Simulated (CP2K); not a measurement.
# CH5FS2Si (SMILES FC([SiH3])SS) at MNDO

What is the energy difference between two shapes of CH5FS2Si at MNDO? 

The calculation is run with CP2K 2026.2.

1 further run of the same task is left out (set aside as unsound or not needed).

### 1 The molecule

The species is CH5FS2Si (10 atoms), meant as a singlet with charge 0. As SMILES, `FC([SiH3])SS`. The shape is that of a GFN2-xTB optimisation. This is one conformer, not always the lowest.

Bond lengths: F1–C2 1.379 Å, C2–Si3 1.934 Å, C2–S4 1.822 Å, S4–S5 2.038 Å, C2–H6 1.094 Å, Si3–H7 1.458 Å, Si3–H8 1.460 Å, Si3–H9 1.458 Å, S5–H10 1.341 Å. Some angles: F1–C2–Si3 109.0°, F1–C2–S4 109.6°, Si3–C2–S4 115.0°, C2–S4–S5 103.7°, F1–C2–H6 106.2°, Si3–C2–H6 113.0°, S4–C2–H6 103.6°, C2–Si3–H7 106.4°, C2–Si3–H8 104.3°, C2–Si3–H9 106.9°.

### 2 A single-point energy at MNDO

Contents of calc.inp:

```
&GLOBAL
    PROJECT calc
    RUN_TYPE ENERGY
    PRINT_LEVEL MEDIUM
&END GLOBAL

&FORCE_EVAL
    METHOD QUICKSTEP
    &DFT
        CHARGE 0
        MULTIPLICITY 1
        &QS
            METHOD MNDO
            EPS_DEFAULT 1.0E-10
            &SE
                &COULOMB
                    CUTOFF [angstrom] 50
                    RC_RANGE [angstrom] 0
                &END COULOMB
                &EXCHANGE
                    CUTOFF [angstrom] 50
                    RC_RANGE [angstrom] 0
                &END EXCHANGE
            &END SE
        &END QS
        &POISSON
            PERIODIC NONE
            POISSON_SOLVER ANALYTIC
        &END POISSON
        &SCF
            SCF_GUESS ATOMIC
            EPS_SCF 1.0E-06
            MAX_SCF 150
            ADDED_MOS 4
            &DIAGONALIZATION
                ALGORITHM STANDARD
            &END DIAGONALIZATION
            &MIXING
                METHOD DIRECT_P_MIXING
                ALPHA 0.4
            &END MIXING
        &END SCF
        &PRINT
            &MOMENTS
                PERIODIC F
                REFERENCE COM
                MAX_MOMENT 1
            &END MOMENTS
            &MO ON
                ENERGIES T
                OCCUPATION_NUMBERS T
                NDIGITS 6
                &EACH
                    QS_SCF 0
                &END EACH
                ADD_LAST NUMERIC
            &END MO
            &HIRSHFELD OFF
            &END HIRSHFELD
        &END PRINT
    &END DFT
    &SUBSYS
        &CELL
            ABC [angstrom] 15.7 15.3 16.6
            PERIODIC NONE
        &END CELL
        &COORD
            UNIT bohr
            F     -2.0718012    -2.9150159     0.2768071
            C     -1.8679565    -0.3180409     0.3234455
            Si     0.2781110     0.7597266    -2.4316240
            S     -0.8470508     0.7022411     3.4489580
            S      2.9919656     0.4320481     3.2870274
            H     -3.7946645     0.4154185     0.1799586
            H      0.9534802     3.3802665    -1.9102297
            H     -1.3041000     0.4906863    -4.6756360
            H      2.4321909    -0.9565794    -2.4883158
            H      3.2298254    -1.9907698     3.9896276
        &END COORD
        &TOPOLOGY
            &CENTER_COORDINATES
            &END CENTER_COORDINATES
        &END TOPOLOGY
    &END SUBSYS
&END FORCE_EVAL
```

Launch:

```console
$ OMP_NUM_THREADS=1 cp2k.psmp -i calc.inp > calc.out 2>&1
```

Output:

```text
CP2K| version string:                                       CP2K version 2026.2
[...]
 GLOBAL| Method name                                                        CP2K
[...]
 GLOBAL| Run type                                                         ENERGY
[...]
                             - Atoms:                                         10
[...]
                             - Spherical basis functions:                     25
[...]
 Number of electrons:                                                         32
[...]
     1 P_Mix/Diag. 0.40E+00    0.0     0.87102645       -39.5059437689 -3.95E+01
[...]
    18 DIIS/Diag.  0.23E-06    0.0     0.00000031       -44.9444567501 -9.02E-12
  *** SCF run converged in    18 steps ***
  Core-core repulsion energy [eV]:                           2273.16047828912997
  Core Hamiltonian energy [eV]:                             -1973.68789145290066
  Two-electron integral energy [eV]:                        -3044.94690337774091
  Electronic energy [eV]:                                   -3496.16134314177179
  Total energy [eV]:                                        -1223.00086485264160
  Atomic reference energy [eV]:                              1221.56537742371756
  Heat of formation [kcal/mol]:                               -33.10312913954438
[...]
 SE_DIPOLE| Moment [Debye]         -0.46011940      -0.64315693       1.85573930
 SE_DIPOLE| Derivative [a.u.]       0.00000000       0.00000000       0.00000000
 ENERGY| Total FORCE_EVAL ( QS ) energy [hartree]            -44.944456750146955
[...]
```

Run time: 0.86 s. Hardware: 1 thread of Intel Xeon 6975P-C (Granite Rapids), shared host; peak memory 0.19 GiB.

### 3 The distorted shape

Contents of mol.inp:

```
&GLOBAL
  PROJECT_NAME mol
  RUN_TYPE ENERGY
  PRINT_LEVEL MEDIUM
&END GLOBAL

&FORCE_EVAL
  METHOD QS
  &DFT
    &QS
      METHOD MNDO
      EPS_DEFAULT 1.0E-10
      &SE
        &COULOMB
          CUTOFF [angstrom] 50
          RC_RANGE [angstrom] 0
        &END COULOMB
        &EXCHANGE
          CUTOFF [angstrom] 50
          RC_RANGE [angstrom] 0
        &END EXCHANGE
      &END SE
    &END QS
    &POISSON
      PERIODIC NONE
      POISSON_SOLVER ANALYTIC
    &END POISSON
    &SCF
      SCF_GUESS ATOMIC
      EPS_SCF 1.0E-06
      MAX_SCF 150
      ADDED_MOS 4
      &DIAGONALIZATION
        ALGORITHM STANDARD
      &END DIAGONALIZATION
      &MIXING
        METHOD DIRECT_P_MIXING
        ALPHA 0.4
      &END MIXING
    &END SCF
    &PRINT
      &MOMENTS
        PERIODIC F
        REFERENCE COM
        MAX_MOMENT 1
      &END MOMENTS
      &MO ON
        ENERGIES T
        OCCUPATION_NUMBERS T
        NDIGITS 6
        &EACH
          QS_SCF 0
        &END EACH
        ADD_LAST NUMERIC
      &END MO
      &HIRSHFELD OFF
      &END HIRSHFELD
    &END PRINT
  &END DFT
  &SUBSYS
    &CELL
      ABC 15.6 15.2 16.4
      PERIODIC NONE
    &END CELL
    &COORD
      UNIT bohr
      F     -1.6747698    -2.7026712     0.4689431
      C     -1.8043181    -0.6413693     0.1939331
      Si     0.2497405     0.6137339    -2.3393676
      S     -0.5896399     0.8487610     3.0828954
      S      3.1852581     0.4793706     3.1566590
      H     -3.7093661     0.3513020     0.1958437
      H      1.1887946     3.3405293    -1.7598320
      H     -1.0702955     0.6544235    -4.3322652
      H      2.5657586    -0.9440505    -2.6141262
      H      3.1549923    -1.8720251     3.9703184
    &END COORD
    &TOPOLOGY
      &CENTER_COORDINATES
      &END CENTER_COORDINATES
    &END TOPOLOGY
  &END SUBSYS
&END FORCE_EVAL
```

Launch:

```console
$ OMP_NUM_THREADS=1 cp2k.psmp -i mol.inp > mol.out 2>&1
```

Output:

```text
CP2K| version string:                                       CP2K version 2026.2
[...]
 GLOBAL| Method name                                                        CP2K
[...]
 GLOBAL| Run type                                                         ENERGY
[...]
                             - Atoms:                                         10
[...]
                             - Spherical basis functions:                     25
[...]
 Number of electrons:                                                         32
[...]
     1 P_Mix/Diag. 0.40E+00    0.0     0.84986532       -38.9736389476 -3.90E+01
[...]
    19 DIIS/Diag.  0.28E-06    0.0     0.00000073       -44.8066715000 -7.97E-12
  *** SCF run converged in    19 steps ***
  Core-core repulsion energy [eV]:                           2384.80278593570256
  Core Hamiltonian energy [eV]:                             -1974.86211756156354
  Two-electron integral energy [eV]:                        -3258.38441179253459
  Electronic energy [eV]:                                   -3604.05432345783083
  Total energy [eV]:                                        -1219.25153752212827
  Atomic reference energy [eV]:                              1221.56537742371756
  Heat of formation [kcal/mol]:                                53.35841995353534
[...]
 SE_DIPOLE| Moment [Debye]          0.71198274       1.32820638       2.30717640
 SE_DIPOLE| Derivative [a.u.]       0.00000000       0.00000000       0.00000000
 ENERGY| Total FORCE_EVAL ( QS ) energy [hartree]            -44.806671500037012
[...]
```

Wall time 0.88 s (1 thread of Intel Xeon 6975P-C (Granite Rapids), shared host); peak memory 0.18 GiB.

### 4 What came out

Level: MNDO.

```
                              quantity           value
             first shape: total energy    -44.94446 Eh
            first shape: dipole moment          2.02 D
              first shape: HOMO energy       -10.20 eV
              first shape: LUMO energy        -0.39 eV
            first shape: HOMO–LUMO gap         9.81 eV
        first shape: heat of formation  -33.1 kcal/mol
         distorted shape: total energy    -44.80667 Eh
        distorted shape: dipole moment          2.76 D
          distorted shape: HOMO energy        -9.80 eV
          distorted shape: LUMO energy        -0.20 eV
        distorted shape: HOMO–LUMO gap         9.60 eV
    distorted shape: heat of formation   53.4 kcal/mol
energy change with the atoms displaced        3.749 eV
```

In words: With the atoms displaced the energy rises by 3.75 eV (362 kJ/mol). The first shape isn't relaxed at this level, so the change isn't measured from a minimum.
